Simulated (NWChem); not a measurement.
# Electron attachment to C$_{2}$H$_{3}$F$_{2}$

```
C
F 1 1.3535
F 1 1.3556 2 108.27
H 1 1.1103 2 107.23 3 -115.09
C 1 1.4790 4 112.81 3 -121.94
H 5 1.0908 1 119.59 4 -90.96
H 5 1.0910 6 120.43 1 -170.65
```
Charge 0, spin multiplicity 2.

Everything below was run with NWChem. The geometry was optimised at UPBE0/def2-SVP, a minimum by its harmonic frequencies. It is one conformer; others weren't searched.

Basis set: def2-SVPD. The species with one electron more has spin multiplicity 1 and keeps the geometry of the parent. Δ marks differences of total energies (open shells unrestricted). −ε marks an orbital energy of the parent. That orbital need not have the symmetry of the hole or added electron in the Δ rows. The basis adds only a small set of diffuse functions.

B3LYP has NWChem's definition, with VWN1-RPA local correlation. The structure started from a generated list of species. No SCF solution was tested for a lower state. Open-shell Hartree-Fock references start from PBE0 orbitals.

Order these methods by the vertical electron affinity they give, lowest first: −ε(beta LUMO) of LDA (SVWN5), −ε(beta LUMO) of PBE, −ε(beta LUMO) of B3LYP, ΔLDA (SVWN5), −ε(beta LUMO) of HF, ΔB3LYP.

−ε(beta LUMO) of HF (-2.18 eV), ΔB3LYP (0.47 eV), ΔLDA (SVWN5) (0.84 eV), −ε(beta LUMO) of B3LYP (2.89 eV), −ε(beta LUMO) of PBE (3.68 eV), −ε(beta LUMO) of LDA (SVWN5) (4.31 eV)
